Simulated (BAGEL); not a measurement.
**TiHCl3O (SMILES Cl[Ti](Cl)(Cl)O) at HF/3-21G (density fitting with qzvpp-jkfit)**

Aim: the vertical singlet–triplet gap of TiHCl3O at HF/3-21G (density fitting with qzvpp-jkfit), from 2 runs. 

Program for the calculation: BAGEL 1.2.2.

7 further runs of the same task are left out: 6 that didn't finish, 1 set aside as unsound or not needed.

**1. The structure to begin with**

The species is TiHCl3O (6 atoms), meant as a singlet with charge 0. As SMILES, `Cl[Ti](Cl)(Cl)O`. Geometry: relaxed at PBE0-D4/def2-TZVP.

Bond lengths: Cl1–Ti2 2.179 Å, Ti2–Cl3 2.179 Å, Ti2–Cl4 2.180 Å, Ti2–O5 1.745 Å, O5–H6 0.958 Å. Angles: Cl1–Ti2–Cl3 108.5°, Cl1–Ti2–Cl4 110.3°, Cl1–Ti2–O5 109.1°, Cl3–Ti2–Cl4 110.3°, Cl3–Ti2–O5 109.1°, Cl4–Ti2–O5 109.5°, Ti2–O5–H6 146.9°.

**2. The energy at HF/3-21G (density fitting with qzvpp-jkfit)**

hf.json reads:

```json
{ "bagel" : [

{
  "title" : "molecule",
  "basis" : "3-21g",
  "df_basis" : "qzvpp-jkfit",
  "angstrom" : "true",
  "geometry" : [
    { "atom" : "Cl", "xyz" : [      -1.629250,      -0.831330,       1.360800 ] },
    { "atom" : "Ti", "xyz" : [      -0.080580,      -0.347470,      -0.093680 ] },
    { "atom" : "Cl", "xyz" : [       1.757320,      -1.362960,       0.488070 ] },
    { "atom" : "Cl", "xyz" : [      -0.693400,      -0.978720,      -2.087950 ] },
    { "atom" : "O", "xyz" : [       0.191890,       1.375840,      -0.087440 ] },
    { "atom" : "H", "xyz" : [       0.454040,       2.144630,       0.420190 ] }
  ]
},

{
  "title" : "hf"
},

{
  "title" : "print",
  "file" : "orbitals.molden",
  "orbitals" : "true"
}

]}
```

On the command line:

```
$ BAGEL_NUM_THREADS=1 BAGEL hf.json > hf.out
```

The program printed:

```text
* using 1 threads per process

  ===============================================================
  ===============================================================

  *** Geometry ***

  { "atom" : "Cl", "xyz" : [     -3.078836,     -1.570986,      2.571539 ] },
  { "atom" : "Ti", "xyz" : [     -0.152274,     -0.656623,     -0.177030 ] },
  { "atom" : "Cl", "xyz" : [      3.320854,     -2.575621,      0.922319 ] },
  { "atom" : "Cl", "xyz" : [     -1.310336,     -1.849513,     -3.945654 ] },
  { "atom" : "O", "xyz" : [      0.362620,      2.599961,     -0.165238 ] },
  { "atom" : "H", "xyz" : [      0.858011,      4.052763,      0.794044 ] },

  Number of auxiliary basis functions:      743

  Since a DF basis is specified, we compute 2- and 3-index integrals:
    o Being stored without compression. Storage requirement is 0.035 GB

  Number of basis functions:       77
  Number of electrons      :       82

    * METHOD: MOLECULE                             0.29

  *** RHF ***

  === Nuclear Repulsion ===
   537.7271692348

      * DIIS with orbital gradients will be used.

  === RHF iteration (3-21g) ===
      0      -2291.00163550          0.02359150           0.11
      1      -2289.81692731          0.07351842           0.10
      2      -2291.40364389          0.00767342           0.10
      3      -2291.42807760          0.00140318           0.10
      4      -2291.42940458          0.00042700           0.10
      5      -2291.42961587          0.00014329           0.10
      6      -2291.42965822          0.00004916           0.10
      7      -2291.42966438          0.00001577           0.10
      8      -2291.42966497          0.00000287           0.10
      9      -2291.42966499          0.00000114           0.10
     10      -2291.42966499          0.00000049           0.10
     11      -2291.42966499          0.00000025           0.10
     12      -2291.42966499          0.00000010           0.10
     13      -2291.42966499          0.00000004           0.10
     14      -2291.42966499          0.00000002           0.10
     15      -2291.42966499          0.00000001           0.10
    * SCF iteration converged.

    * Permanent dipole moment:
           (   -0.360241,    -1.501937,    -0.443541) a.u.

    * METHOD: HF                                   1.75

    * METHOD: PRINT                                0.01

  ===============================================================
```

Wall time 2.2 s (1 thread of AMD EPYC 9R45 (Zen 5), shared host); peak memory 0.19 GiB.

**3. The triplet**

calc.json reads:

```json
{ "bagel": [

{
  "title": "molecule",
  "basis": "3-21g",
  "df_basis": "qzvpp-jkfit",
  "angstrom": true,
  "geometry": [
    { "atom": "Cl", "xyz": [      -1.629250,      -0.831330,       1.360800 ] },
    { "atom": "Ti", "xyz": [      -0.080580,      -0.347470,      -0.093680 ] },
    { "atom": "Cl", "xyz": [       1.757320,      -1.362960,       0.488070 ] },
    { "atom": "Cl", "xyz": [      -0.693400,      -0.978720,      -2.087950 ] },
    { "atom": "O", "xyz": [       0.191890,       1.375840,      -0.087440 ] },
    { "atom": "H", "xyz": [       0.454040,       2.144630,       0.420190 ] }
  ]
},

{ "title": "uhf", "nopen": 2 },

{ "title": "print", "file": "orbitals.molden", "orbitals": true }

]}
```

On the command line:

```
$ BAGEL_NUM_THREADS=1 BAGEL calc.json > calc.out
```

The program printed:

```text
* using 1 threads per process

  ===============================================================
  ===============================================================

  *** Geometry ***

  { "atom" : "Cl", "xyz" : [     -3.078836,     -1.570986,      2.571539 ] },
  { "atom" : "Ti", "xyz" : [     -0.152274,     -0.656623,     -0.177030 ] },
  { "atom" : "Cl", "xyz" : [      3.320854,     -2.575621,      0.922319 ] },
  { "atom" : "Cl", "xyz" : [     -1.310336,     -1.849513,     -3.945654 ] },
  { "atom" : "O", "xyz" : [      0.362620,      2.599961,     -0.165238 ] },
  { "atom" : "H", "xyz" : [      0.858011,      4.052763,      0.794044 ] },

  Number of auxiliary basis functions:      743

  Since a DF basis is specified, we compute 2- and 3-index integrals:
    o Being stored without compression. Storage requirement is 0.035 GB

  Number of basis functions:       77
  Number of electrons      :       82

    * METHOD: MOLECULE                             0.29

  *** Open-shell HF ***

  === Nuclear Repulsion ===
   537.7271692348

      * DIIS with orbital gradients will be used.

  === UHF iteration (3-21g) ===
      0      -2290.65515564          0.04711161           0.21
      1      -2288.16142205          0.20778910           0.20
      2      -2289.03869725          0.09986341           0.20
      3      -2290.32195528          0.10873482           0.20
      4      -2291.17327868          0.03278422           0.20
      5      -2291.31939496          0.00381939           0.20
      6      -2291.32434637          0.00119236           0.19
      7      -2291.32528011          0.00062753           0.19
      8      -2291.32575481          0.00041764           0.19
      9      -2291.32618344          0.00042360           0.19
[... 79 lines of this table left out ...]
     89      -2291.32925818          0.00000002           0.20
     90      -2291.32925818          0.00000002           0.20
     91      -2291.32925818          0.00000001           0.20
     92      -2291.32925818          0.00000001           0.20
    * SCF iteration converged.

    * S^2 (UHF) is 2.0202

    * Permanent dipole moment:
           (   -0.550339,    -0.736409,    -1.621644) a.u.

    * METHOD: UHF                                 18.32

    * METHOD: PRINT                                0.01

  ===============================================================
```

Run time: 19 s. Hardware: 1 thread of AMD EPYC 9R45 (Zen 5), shared host; peak memory 0.19 GiB.

**4. What came out**

At HF/3-21G (density fitting with qzvpp-jkfit):

| quantity | value |
| --- | --- |
| singlet: total energy | -2291.42966 Eh |
| singlet: dipole moment | 4.08 D |
| singlet: HOMO energy | -12.88 eV |
| singlet: LUMO energy | -0.32 eV |
| singlet: HOMO–LUMO gap | 12.56 eV |
| triplet: total energy | -2291.32926 Eh |
| triplet: dipole moment | 4.74 D |
| triplet: ⟨S²⟩ | 2.020 |
| vertical energy of the triplet above the singlet | 2.732 eV |

What this shows: At this shape the triplet lies 2.73 eV (63 kcal/mol) above the singlet.
